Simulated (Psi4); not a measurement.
# CAM-B3LYP/def2-SVP (core potential) run of WH2O4 (tungstic acid)

Aim: the vertical ionisation energy of WH2O4 (tungstic acid) at CAM-B3LYP/def2-SVP (core potential), from 2 runs. 

Program for the calculation: Psi4 1.11.

## Step 1: Starting point

WH2O4: 7 atoms, total charge 0, spin state singlet. As SMILES, `[O]=[W](=[O])([OH])[OH]`. The shape is that of a PBE0-D4/def2-TZVP optimisation. This is one conformer, not always the lowest.

Bond lengths: O1–W2 1.704 Å, W2–O3 1.704 Å, W2–O4 1.881 Å, W2–O5 1.881 Å, O4–H6 0.960 Å, O5–H7 0.960 Å. Angles: O1–W2–O3 108.9°, O1–W2–O4 109.9°, O1–W2–O5 108.7°, O3–W2–O4 108.7°, O3–W2–O5 109.9°, O4–W2–O5 110.7°, W2–O4–H6 125.0°, W2–O5–H7 125.0°.

## Step 2: Energy and forces at CAM-B3LYP/def2-SVP (core potential)

File job.json:

```json
{
 "schema_name": "qcschema_input",
 "schema_version": 1,
 "molecule": {
  "schema_name": "qcschema_molecule",
  "schema_version": 2,
  "symbols": ["O", "W", "O", "O", "O", "H", "H"],
  "geometry": [-2.65599117, 2.49526996, 0.19173161, -0.14070901, 0.49697907, 0.42212702, 1.58464874, 1.29017272, 3.02344842, -1.28310514, -2.84934795, 0.78897955, 1.85365125, 0.8335204, -2.50137378, -3.00266143, -3.38886476, 0.58562613, 3.64414786, 1.12225165, -2.51055785],
  "molecular_charge": 0,
  "molecular_multiplicity": 1,
  "fix_symmetry": "c1",
  "fix_com": true,
  "fix_orientation": true
 },
 "driver": "gradient",
 "model": {
  "method": "cam-b3lyp",
  "basis": "def2-SVP"
 },
 "keywords": {
  "puream": true,
  "e_convergence": 1e-09,
  "d_convergence": 1e-08,
  "scf_type": "pk",
  "dft_radial_points": 99,
  "dft_spherical_points": 590,
  "scf_properties": ["QUADRUPOLE", "DIPOLE", "LOWDIN_CHARGES"]
 }
}
```

Command:

```
$ psi4 --qcschema job.json -n 1 --memory 2200MB
```

stdout:

```text
[...]
  Running in c1 symmetry.
[...]
  Nuclear repulsion =  223.985925013187341
[...]
  Multiplicity = 1
[...]
  Nalpha       = 24
  Nbeta        = 24
[...]
    Number of basis functions: 98
[...]
   @RKS iter   1:  -368.01883962893692   -5.15296e-01   1.55809e-02 ADIIS/DIIS
[...]
   @RKS iter  14:  -368.99205820144294   -4.18936e-11   7.50680e-09 DIIS
[...]
    Orbital Energies [Eh]
    ---------------------
    Doubly Occupied:
       1A    -19.254199     2A    -19.254135     3A    -19.223053
       4A    -19.222989     5A     -3.168028     6A     -1.821434
       7A     -1.816114     8A     -1.810154     9A     -1.091664
      10A     -1.081854    11A     -0.994384    12A     -0.978102
      13A     -0.624519    14A     -0.624247    15A     -0.508468
      16A     -0.504515    17A     -0.504034    18A     -0.483206
      19A     -0.450263    20A     -0.431724    21A     -0.424552
      22A     -0.407680    23A     -0.402232    24A     -0.377319
[...]
  @RKS Final Energy:  -368.99205820144294
   => Energetics <=
    Nuclear Repulsion Energy =            223.9859250131873409
    One-Electron Energy =                -973.9069041012151047
    Two-Electron Energy =                 411.9996814378370686
    DFT Exchange-Correlation Energy =     -31.0707605512522882
    Empirical Dispersion Energy =           0.0000000000000000
    VV10 Nonlocal Energy =                  0.0000000000000000
    Total Energy =                       -368.9920582014429442
[...]
 Multipole Moments:
 ------------------------------------------------------------------------------------
     Multipole            Electronic (a.u.)      Nuclear  (a.u.)        Total (a.u.)
 ------------------------------------------------------------------------------------
 L = 1.  Multiply by 2.5417464519 to convert [e a0] to [Debye]
 Dipole X            :          5.5872644           -5.3348103            0.2524541
 Dipole Y            :        -19.7403948           18.8480149           -0.8923799
 Dipole Z            :        -16.7648460           16.0071330           -0.7577131
 Magnitude           :                                                    1.1975826
 L = 2.  Multiply by 1.3450342976 to convert [e a0^2] to [Debye ang]
 Quadrupole XX       :       -169.6779136          139.7552355          -29.9226782
 Quadrupole XY       :        -13.1776169           18.2312502            5.0536333
[...]
  -Total Gradient:
     Atom            X                  Y                   Z
    ------   -----------------  -----------------  -----------------
       1        0.000643823510    -0.000141988117    -0.000630685641
       2        0.000247219638    -0.000906582907    -0.000753689299
       3       -0.000370288577    -0.000808139383    -0.000186237389
       4       -0.002510083552    -0.001523982549    -0.000401377765
       5        0.002873693546     0.000247130002    -0.000688109360
       6        0.005597873841     0.004307117413     0.000111476658
       7       -0.006480266049    -0.001179166914     0.002543877904
[...]
```

The result, in JSON:

```text
{
 "driver": "gradient",
 "model": {
  "method": "cam-b3lyp",
  "basis": "def2-SVP"
 },
 "success": true,
 "return_result": [0.000643823510165703, -0.00014198811699497882, -0.0006306856408169539, 0.0002472196375558136, -0.0009065829071810971, -0.000753689299100746, -0.0003702885770527353, -0.0008081393829376948, -0.00018623738880288454, -0.0025100835518767906, -0.0015239825493750941, -0.00040137776505048267, 0.002873693546473932, 0.00024713000154048467, -0.0006881093600900889, 0.0055978738405231265, 0.004307117413129724, 0.00011147665817502761, -0.006480266048544736, -0.001179166914103108, 0.002543877903852305],
 "properties": {
  "calcinfo_nbasis": 98,
  "calcinfo_nmo": 98,
  "calcinfo_nalpha": 24,
  "calcinfo_nbeta": 24,
  "calcinfo_natom": 7,
  "nuclear_repulsion_energy": 223.98592501318734,
  "return_energy": -368.99205820144294,
  "return_gradient": [0.000643823510165703, -0.00014198811699497882, -0.0006306856408169539, 0.0002472196375558136, -0.0009065829071810971, -0.000753689299100746, -0.0003702885770527353, -0.0008081393829376948, -0.00018623738880288454, -0.0025100835518767906, -0.0015239825493750941, -0.00040137776505048267, 0.002873693546473932, 0.00024713000154048467, -0.0006881093600900889, 0.0055978738405231265, 0.004307117413129724, 0.00011147665817502761, -0.006480266048544736, -0.001179166914103108, 0.002543877903852305],
  "scf_one_electron_energy": -973.9069041012151,
  "scf_two_electron_energy": 411.99968143783707,
  "scf_xc_energy": -31.070760551252288,
  "scf_dipole_moment": [0.25245414102482666, -0.8923798840922714, -0.7577130637146396],
  "scf_total_energy": -368.99205820144294,
  "scf_total_gradient": [0.000643823510165703, -0.00014198811699497882, -0.0006306856408169539, 0.0002472196375558136, -0.0009065829071810971, -0.000753689299100746, -0.0003702885770527353, -0.0008081393829376948, -0.00018623738880288454, -0.0025100835518767906, -0.0015239825493750941, -0.00040137776505048267, 0.002873693546473932, 0.00024713000154048467, -0.0006881093600900889, 0.0055978738405231265, 0.004307117413129724, 0.00011147665817502761, -0.006480266048544736, -0.001179166914103108, 0.002543877903852305],
  "scf_iterations": 14
 }
}
```

Wall time 22 s (1 thread of Intel Xeon 6975P-C (Granite Rapids), shared host); peak memory 1.3 GiB.

## Step 3: The doublet cation

File run.py:

```python
import psi4

psi4.set_memory(2200000000)
psi4.set_num_threads(1)
psi4.core.set_output_file('psi4.out', False)

molecule = psi4.geometry("""
1 2
O
W 1 1.70432
O 2 1.704319 1 108.86557
O 2 1.88119 3 108.70112 1 -119.70312
O 2 1.881193 3 109.89948 1 118.94507
H 4 0.959739 2 124.96904 3 128.95257
H 5 0.959743 2 124.9656 3 9.91798
units angstrom
symmetry c1
no_reorient
no_com
""")

psi4.set_options({
    'basis': 'def2-SVP',
    'reference': 'uks',
    'puream': True,
    'e_convergence': 1e-09,
    'd_convergence': 1e-08,
    'scf_type': 'pk',
    'dft_radial_points': 99,
    'dft_spherical_points': 590,
    'maxiter': 100,
})

E, wfn = psi4.gradient("cam-b3lyp", molecule=molecule, return_wfn=True)
print('gradient / Eh bohr^-1')
print(E.np.round(6))
print(f'energy = {wfn.energy():.10f} Eh')
```

Command:

```
$ python run.py
```

psi4.out, cut to the lines that bear on the results:

```text
[...]
    !!!  WARNING: ECP capability is in beta. Please check occupations closely.  !!!
[...]
  Running in c1 symmetry.
[...]
  Nuclear repulsion =  223.985914785337428
[...]
  Multiplicity = 2
[...]
  Nalpha       = 24
  Nbeta        = 23
[...]
    Number of basis functions: 98
[...]
   @UKS iter   1:  -367.79542026917790   -3.01314e-01   1.34654e-02 ADIIS/DIIS
[...]
   @UKS iter  27:  -368.58082414352936   -8.41283e-12   8.72092e-09 DIIS
[...]
   @S^2 Observed:                8.056936586E-01
[...]
  @UKS Final Energy:  -368.58082414352936
   => Energetics <=
    Nuclear Repulsion Energy =            223.9859147853374282
    One-Electron Energy =                -961.4884632599785164
    Two-Electron Energy =                 399.7464140219843216
    DFT Exchange-Correlation Energy =     -30.8246896908725603
    Empirical Dispersion Energy =           0.0000000000000000
    VV10 Nonlocal Energy =                  0.0000000000000000
    Total Energy =                       -368.5808241435293553
[...]
 Multipole Moments:
 ------------------------------------------------------------------------------------
     Multipole            Electronic (a.u.)      Nuclear  (a.u.)        Total (a.u.)
 ------------------------------------------------------------------------------------
 L = 1.  Multiply by 2.5417464519 to convert [e a0] to [Debye]
 Dipole X            :          0.0017665           -0.0016057            0.0001607
 Dipole Y            :         -3.6640615            4.0461515            0.3820901
 Dipole Z            :         -2.6205165            2.8938173            0.2733008
 Magnitude           :                                                    0.4697725
[...]
  -Total Gradient:
     Atom            X                  Y                   Z
    ------   -----------------  -----------------  -----------------
       1        0.000987964492     0.009026726872     0.041232176190
       2        0.000016044417    -0.081765669994    -0.058466947153
       3       -0.000995320798     0.041936601922    -0.004790787136
       4        0.038126588877     0.023442385716     0.010441062075
       5       -0.038132476719     0.017454772334     0.018802380378
       6       -0.015470448675    -0.009963534809     0.003272526220
       7        0.015467462014    -0.000124155481    -0.010484919834
[...]
```

Standard output:

```text
gradient / Eh bohr^-1
[[ 9.8800e-04  9.0270e-03  4.1232e-02]
 [ 1.6000e-05 -8.1766e-02 -5.8467e-02]
 [-9.9500e-04  4.1937e-02 -4.7910e-03]
 [ 3.8127e-02  2.3442e-02  1.0441e-02]
 [-3.8132e-02  1.7455e-02  1.8802e-02]
 [-1.5470e-02 -9.9640e-03  3.2730e-03]
 [ 1.5467e-02 -1.2400e-04 -1.0485e-02]]
energy = -368.5808241435 Eh
```

Wall time 45 s (1 thread of Intel Xeon 6975P-C (Granite Rapids), shared host); peak memory 1.3 GiB.

## Step 4: Outcome

At CAM-B3LYP/def2-SVP (core potential):

| quantity | value |
| --- | --- |
| singlet WH2O4: total energy | -368.99206 Eh |
| singlet WH2O4: dipole moment | 3.04 D |
| singlet WH2O4: HOMO energy | -10.27 eV |
| singlet WH2O4: LUMO energy | -0.32 eV |
| singlet WH2O4: HOMO–LUMO gap | 9.95 eV |
| singlet WH2O4: largest force on an atom | 0.363 eV/Å |
| doublet cation: total energy | -368.58082 Eh |
| doublet cation: HOMO energy (highest over α and β) | -17.40 eV |
| doublet cation: LUMO energy (lowest over α and β) | -12.10 eV |
| doublet cation: ⟨S²⟩ | 0.806 |
| doublet cation: largest force on an atom | 5.169 eV/Å |
| vertical ionisation energy (to the doublet cation) | 11.190 eV |

The vertical ionisation energy comes to 11.19 eV (1080 kJ/mol). The largest force (singlet WH2O4) is 0.36 eV/Å: the shape isn't a stationary point for this species at this level. −ε(HOMO) before ionisation, 10.27 eV, is 0.92 eV below this ionisation energy.
